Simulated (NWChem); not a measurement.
# SVWN5/pcseg-2 run of CH4BCl (SMILES CBCl)

What is the electronic atomisation energy of CH4BCl at SVWN5/pcseg-2? 

Program for the calculation: NWChem 7.3.0.

### Step 1. The structure to begin with

The species is CH4BCl (7 atoms), meant as a singlet with charge 0. As SMILES, `CBCl`. The coordinates come from a PBE0-D4/def2-TZVP relaxation.

Bond lengths: C1–B2 1.548 Å, B2–Cl3 1.750 Å, C1–H4 1.090 Å, C1–H5 1.097 Å, C1–H6 1.097 Å, B2–H7 1.194 Å. Angles: C1–B2–Cl3 121.7°, C1–B2–H7 122.7°, Cl3–B2–H7 115.6°, B2–C1–H4 114.9°, B2–C1–H5 109.5°, B2–C1–H6 108.9°, H4–C1–H5 109.3°, H4–C1–H6 109.0°, H5–C1–H6 104.9°.

### Step 2. The energy at SVWN5/pcseg-2 (run 1)

work.nw

```
start work
title "CH4BCl SVWN5"
memory stack 880 mb heap 220 mb global 1100 mb

geometry units angstrom noautosym nocenter noautoz
 C     -0.618500     0.323300    -0.126800
 B      0.777600    -0.313900     0.078200
 Cl     0.975400    -1.856900     0.880400
 H     -1.454000    -0.274000     0.237800
 H     -0.767500     0.541800    -1.191000
 H     -0.637600     1.302900     0.367500
 H      1.785800     0.208800    -0.291700
end

basis spherical bse
 * library pcseg-2
end

dft
 xc slater vwn_5
 grid fine
 convergence energy 1e-08
 iterations 100
 mulliken
 noprint "final vectors analysis"
end

task dft energy
```

Run with:

```
$ nwchem work.nw > work.out
```

Output:

```text
[...]
          Wavefunction type:  closed shell.
          No. of atoms     :     7
          No. of electrons :    32
[...]
          Charge           :     0
          Spin multiplicity:     1
[...]
          AO basis - number of functions:   150
[...]
              XC Information
              --------------
                        Slater Exchange Functional  1.000 local
                      VWN V Correlation Functional  1.000 local
[...]
 d= 0,ls=0.0,diis     1   -523.4336368906 -6.07D+02  5.17D-03  1.15D+00     6.8
[...]
 d= 0,ls=0.0,diis    10   -523.4848462823 -5.18D-09  1.39D-07  8.40D-10    54.8
         Total DFT energy =     -523.484846282341
      One electron energy =     -887.962212477561
           Coulomb energy =      317.913351745698
    Exchange-Corr. energy =      -37.022596851090
 Nuclear repulsion energy =       83.586611300612
[...]
      Total Density - Mulliken Population Analysis
     ---------------------------------------------
    Atom       Charge   Shell Charges
 -----------   ------   -------------------------------------------------------
    1 C    6     6.29   1.99  0.52  0.43  0.16  1.46  1.30  0.40  0.01  0.01  0.00
    2 B    5     4.89   1.99  0.52  0.40  0.05  1.03  0.75  0.04  0.01  0.09  0.00
    3 Cl  17    17.13   2.01  0.36  1.60  1.09  0.86  5.90  1.13  2.85  1.28  0.00  0.03  0.00
    4 H    1     0.91   0.42  0.42  0.03  0.01  0.03  0.00
    5 H    1     0.90   0.41  0.43  0.02  0.01  0.04  0.00
    6 H    1     0.90   0.41  0.43  0.02  0.01  0.04  0.00
    7 H    1     0.98   0.41  0.42  0.14  0.00  0.01  0.00
[...]
```

It took 56 s on 1 thread of Intel Xeon Platinum 8259CL at 2.50GHz (Skylake/Cascade Lake), shared host; peak memory 0.12 GiB.

### Step 3. The B atom (run 2)

b.nw

```
echo
start b
memory total 2200 mb
geometry noautosym nocenter noautoz
 B     0.000000    0.000000    0.000000
end
basis spherical bse
 * library pcseg-2
end
dft
 xc slater vwn_5
 mult 2
 grid fine
 convergence energy 1e-08
 maxiter 100
 mulliken
 noprint "final vectors analysis"
end
task dft energy
```

Run the same way, it converges to -24.35300 Eh (log not shown).

### Step 4. The C atom at the same level (run 3)

c.nw

```
start c
memory total 2200 mb

geometry units angstrom noautosym nocenter noautoz
 C      0.000000     0.000000     0.000000
end

basis "ao basis" spherical bse
 * library pcseg-2
end

dft
 xc slater vwn_5
 mult 3
 grid fine
 convergence energy 1e-08
 iterations 100
 mulliken
 print low
end

task dft energy
```

Run the same way, it converges to -37.46634 Eh (log not shown).

Run 4 isn't shown in full; the table further down has it.

### Step 5. The H atom at the same level (run 5)

job.nw

```
start job
title "H SVWN5"
memory stack 880 mb heap 220 mb global 1100 mb
charge 0

geometry units angstroms noautosym nocenter noautoz
  H      0.000000     0.000000     0.000000
end

basis "ao basis" spherical bse
  * library pcseg-2
end

dft
  xc slater vwn_5
  mult 2
  grid fine
  convergence energy 1e-08
  maxiter 100
  mulliken
  print low
end

task dft energy
```

Run the same way, it converges to -0.47860 Eh (log not shown).

### Step 6. Overview of the runs

```csv
run,level,partner,energy (Eh),wall time
1,SVWN5/pcseg-2,base,-523.484846,56 s
2,USVWN5/pcseg-2,atoms,-24.352997,1.6 s
3,USVWN5/pcseg-2,atoms,-37.466341,1.6 s
4,USVWN5/pcseg-2,atoms,-458.662684,2.9 s
5,USVWN5/pcseg-2,atoms,-0.478602,0.66 s
```

### Step 7. Outcome

Level: SVWN5/pcseg-2.

| quantity | value |
| --- | --- |
| H atom: total energy | -0.47860 Eh |
| H atom: ⟨S²⟩ | 0.750 |
| electronic atomisation energy | 29.617 eV |

What this shows: Taking the molecule apart into free atoms costs 29.62 eV (2858 kJ/mol), before zero-point energy and without spin-orbit coupling. All runs together took 62 s, the longest 56 s.
